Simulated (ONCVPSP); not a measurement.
**Hydrogen: generating and testing an ONCV potential**

Task: generate the file, and judge it by its errors in other configurations, its logarithmic derivatives, its ghosts and its cutoff.

Method: ONCVPSP 4.0.1.1 (patched build), PBE, scalar-relativistic.

## 1. Settings

Typed settings, in words:

```json
{
  "element": "hydrogen (H, Z = 1)",
  "type": "optimised norm-conserving Vanderbilt (ONCV)",
  "frozen core": "none",
  "valence charge": "1",
  "reference configuration": "1s0.5 (charge +0.5)",
  "partial waves": "1s: rc 1.20 bohr, ncon 4, nbas 9, qcut 4.2 1/bohr, 2 projectors, debl 1 Ha",
  "local potential": "polynomial inside 0.75 bohr (lpopt 5, dvloc0 3 Ha)",
  "core correction": "not asked for"
}
```

## 2. The generation run

H.dat reads:

```
# ATOM AND REFERENCE CONFIGURATION
# atsym  z   nc   nv     iexc    psfile
  H 1.00    0    1        4      upf
#
#   n    l    f
    1    0    0.50
#
# PSEUDOPOTENTIAL AND OPTIMIZATION
# lmax
    0
#
#   l,   rc,      ep,       ncon, nbas, qcut
    0    1.20    0.00    4    9    4.20
#
# LOCAL POTENTIAL
# lloc, lpopt,  rc(5),   dvloc0
    4    5    0.75    3.00
#
# VANDERBILT-KLEINMAN-BYLANDER PROJECTORs
# l, nproj, debl
    0    2    1.00
#
# MODEL CORE CHARGE
# icmod, fcfact, rcfact
    0    0.00    0.00
#
# LOG DERIVATIVE ANALYSIS
# epsh1, epsh2, depsh
   -2.00    5.00    0.02
#
# OUTPUT GRID
# rlmax, drl
    6.00    0.01
#
# TEST CONFIGURATIONS
# ncnf
    1
# nvcnf
#   n    l    f
    1
    1    0    1.00
#
```

On the command line:

```console
$ oncvpsp.x < H.dat > H.out
```

The output, H.out (without the consistency checks and plot data):

```text
ONCVPSP  (Optimized Norm-Conservinng Vanderbilt PSeudopotential)
scalar-relativistic version 4.0.1.1, modified

#   n    l    f        energy (Ha)
    1    0    0.50    -4.6601318E-01

Reference configufation results
  iterations    13
  all-electron total energy (Ha)   -2.83946893D-01

Begin loop to  construct optimized pseudo wave functions
and semi-local pseudopoentials for all angular momenta

   Wellstate for l =  0  n =  2
     eigenvalue =   0.5340
     asymptotic potential =   1.0340
     half-point radius =  3.0859

Calculating optimized projector #   1

 for l=   0

    Fraction of norm inside rc  0.470566
    Optimizing pswf for qcut=   4.20 a_B^-1,  ecut=   8.81 Ha
    Residual kinetic energy error=  4.84D-03 Ha

    Energy error per electron        Cutoff
         Ha          eV             Ha
         0.01000     0.27211        7.07
         0.00100     0.02721       26.20
         0.00010     0.00272      147.24
         0.00001     0.00027      172.71

Calculating optimized projector #   2

 for l=   0

    Fraction of norm inside rc  0.176014
    Optimizing pswf for qcut=   4.20 a_B^-1,  ecut=   8.81 Ha
    Residual kinetic energy error=  5.40D-03 Ha

    Energy error per electron        Cutoff
         Ha          eV             Ha
         0.01000     0.27211        7.35
         0.00100     0.02721       12.90
         0.00010     0.00272       58.95
         0.00001     0.00027      203.68

Construct Vanderbilt / Kleinmman-Bylander projectors

B matrix Hermiticity error, ll=   0
   1   2    1.9871E-05

  Orthonormal projector coefficients -8.7387E+00 -2.0946E+00

Pseudoatom total energy   -0.283431

Diagnostic tests using Vanderbilt-Kleinman-Bylander pseudopotentials
  1 or more projectors used as specified by nproj input data

   l    rcore       rmatch      e in        delta e   norm test  slope test

   0   1.2071562   1.2438081  -0.4660132  -0.0000024   1.0000120   1.0000241
   0   1.2071562   1.2438081   0.5339868  -0.0000002   1.0000438   1.0000438

 Testing for bound ghosts
   n   l    E NL Schr. Eq   E Basis Diag.   E Cutoff

   1   0       -0.466016       -0.440863    238.35

 Testing for highly-localized positive-energy ghosts
       l    <radius>/rc     E Basis Diag.   E Cutoff

Test configuration 0

   n   l     f        eae           eps        diff
   1   0  0.5000   -0.46601318   -0.46601561   -2.43D-06

    Total energies and differences
      AE_ref= -2.83946893D-01  AE_tst= -2.83946893D-01  dif=  0.00D+00
      PS_ref= -2.83430515D-01  PS_tst= -2.83430515D-01  dif=  3.16D-15
      PSP excitation error= -3.16D-15

Test configuration 1

   n   l     f        eae           eps        diff
   1   0  1.0000   -0.23860194   -0.23906030   -4.58D-04

    Total energies and differences
      AE_ref= -2.83946893D-01  AE_tst= -4.58934602D-01  dif= -1.75D-01
      PS_ref= -2.83430515D-01  PS_tst= -4.58585345D-01  dif= -1.75D-01
      PSP excitation error=  1.67D-04
```

Wall time 1.4 s (1 thread of Neoverse-N1, shared host).

Partial waves on a coarse radial grid (AE all-electron, PS pseudo):

```tsv
r (bohr)	1s AE	1s PS
0.060	0.1219	0.0913
0.120	0.2292	0.1803
0.180	0.3231	0.2656
0.240	0.4048	0.3469
0.300	0.4752	0.4242
0.360	0.5356	0.4963
0.420	0.5867	0.5612
0.480	0.6294	0.6171
0.540	0.6647	0.6638
0.600	0.6932	0.7025
0.660	0.7156	0.7343
0.720	0.7326	0.7589
0.780	0.7447	0.7750
0.840	0.7525	0.7814
0.900	0.7565	0.7789
0.960	0.7571	0.7706
1.020	0.7546	0.7606
1.080	0.7496	0.7511
1.140	0.7423	0.7424
1.200	0.7330	0.7330
1.260	0.7220	0.7220
1.320	0.7096	0.7096
1.380	0.6960	0.6960
1.440	0.6813	0.6813
1.500	0.6658	0.6658
1.560	0.6497	0.6497
```

## 3. Transferability, from the output's test configurations

Energies count from the reference configuration 1s0.5; the error is all-electron less pseudo.

| valence configuration | charge | ΔE all-electron (eV) | error AE − PS (meV) |
| --- | --- | --- | --- |
| 1s1 | 0 | -4.762 | +4.5 |

## 4. Logarithmic derivatives

Taken from the files of the generation run. The phase is arctan(r·R′/R) of the radial function R, unwrapped, with energies in Ha. A pole is an energy at which the radial function vanishes at the test radius. The pseudo phase is shifted by a multiple of π to meet the all-electron one at the reference energy. Levels narrower than the energy grid can be missing from the poles. The last column is the largest difference on the grid between −0.5 and +0.5 Ha.

| channel | radius (bohr) | reference (Ha) | poles AE | poles PS | window around the reference with phases within 0.05 rad (Ha) | largest difference near zero (rad) |
| --- | --- | --- | --- | --- | --- | --- |
| s | 1.22 | -0.47 | 1.15 | 1.15 | the whole range | 0.000 |

Phases (rad) along the scan:

```tsv
E (Ha)	s AE	s PS
-1.98	0.610	0.610
-1.62	0.351	0.351
-1.26	-0.027	-0.027
-0.90	-0.473	-0.473
-0.54	-0.852	-0.852
-0.18	-1.115	-1.115
0.18	-1.292	-1.292
0.54	-1.417	-1.417
0.90	-1.514	-1.514
1.26	-1.596	-1.596
1.62	-1.670	-1.670
1.98	-1.745	-1.745
2.34	-1.826	-1.826
2.70	-1.923	-1.923
3.06	-2.051	-2.051
3.42	-2.234	-2.233
3.78	-2.514	-2.513
4.14	-2.930	-2.928
4.50	-3.412	-3.409
4.86	-3.796	-3.792
```

## 5. Convergence and ghost test

Read off the output, the cutoffs (Ha) at which the residual kinetic energy of the hardest occupied pseudo-wave falls to 1 and 0.1 mHa per electron: 26 Ha and 147 Ha.

The program's own ghost test: no bound ghost flagged; no localised positive-energy state flagged.

Cutoff (Ha) at which the first wave of each channel reaches a given error (Ha per electron):

```tsv
error	s
1.0e-02	7.1
3.2e-03	10.0
1.0e-03	26.2
3.2e-04	92.7
1.0e-04	147.2
3.2e-05	161.5
1.0e-05	172.7
```

## 6. Summary of results

| quantity | value |
| --- | --- |
| cutoffs for 1 and 0.1 mHa per electron, occupied waves | 26 Ha and 147 Ha |
| bound ghosts | none found |
| GHOST(+) flags | none at low energy |
| largest test error (AE − PS) | +4.5 meV, for 1s1 |
| largest phase difference near zero energy, channels read | 0.000 rad |

By total energies transferability is very good: the largest error is 4.5 meV on 4.8 eV, for 1s1. By its cutoff, 26 Ha for the looser tolerance, it is of middling hardness. The tighter tolerance needs 147 Ha, and converged work needs a cutoff nearer that. No bound ghost shows below the valence levels. Near zero energy the phases of the channels with partial waves agree within 0.001 rad.
